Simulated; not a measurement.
# ScAu3: the cost of one run

Program: an electronic-structure code. Level of theory: DFT PBE, scalar-relativistic, plane waves, PAW. These are calculated values, not measurements.

## (1) Starting point

The structure is hexagonal, space group P6_3/mmc (No. 194). Conventional cell: a = 5.919 Å, b = 5.919 Å, c = 4.776 Å, α = 90.00°, β = 90.00°, γ = 120.00°. Sc (site symmetry -6m2) is surrounded by 12 Au at 2.93 to 2.96 Å. Au (site symmetry mm2) has 4 Sc at 2.93 to 2.96 Å and 8 Au at 2.94 to 2.97 Å as nearest neighbours.

As a file:

```
Sc Au
1.0
     5.91862    0.00000    0.00000
    -2.95931    5.12567    0.00000
     0.00000    0.00000    4.77585
Sc Au
2 6
Direct
  0.33333 0.66667 0.75000
  0.66667 0.33333 0.25000
  0.16716 0.33431 0.25000
  0.66569 0.83284 0.25000
  0.16716 0.83284 0.25000
  0.83284 0.66569 0.75000
  0.33431 0.16716 0.75000
  0.83284 0.16716 0.75000
```

The structure comes from the Materials Project (structure only).

## (2) Self-consistent density

Input file input.yaml:

```yaml
crystal:
  lattice:
    - [5.9186155602, 0.0, 0.0]
    - [-2.9593077801, 5.1256714304, 0.0]
    - [0.0, 0.0, 4.77585005]
  atoms:
    - { symbol: Sc, position: [0.33333333, 0.66666667, 0.75] }
    - { symbol: Sc, position: [0.66666667, 0.33333333, 0.25] }
    - { symbol: Au, position: [0.16715552, 0.33431105, 0.25] }
    - { symbol: Au, position: [0.66568895, 0.83284448, 0.25] }
    - { symbol: Au, position: [0.16715552, 0.83284448, 0.25] }
    - { symbol: Au, position: [0.83284448, 0.66568895, 0.75] }
    - { symbol: Au, position: [0.33431105, 0.16715552, 0.75] }
    - { symbol: Au, position: [0.83284448, 0.16715552, 0.75] }
basis:
  ecutwfc: 500
  fft_grid_basis: typed
kpoints:
  mp_grid: { grid: [9, 9, 8] }
hamiltonian:
  xc: pbe
  pseudopotentials: { kind: paw }
scf:
  occupations: { method: gaussian, width: 0.05 }
output:
  forces: true
  stress: true
  eigenvalues: true
  bader: true
  write_density: true
  volumetric_format: npy
  elf: true
```

Launch:

```sh
$ dft run input.yaml --threads 2 --pin off --max-ram 4096MiB --backend cpu --events-out ev --progress --plain --runs-dir out
```

Q: Estimate wall time and peak memory on 2 threads of Arm Neoverse N1, shared host.

About 80 s, with a peak of 0.89 GiB.
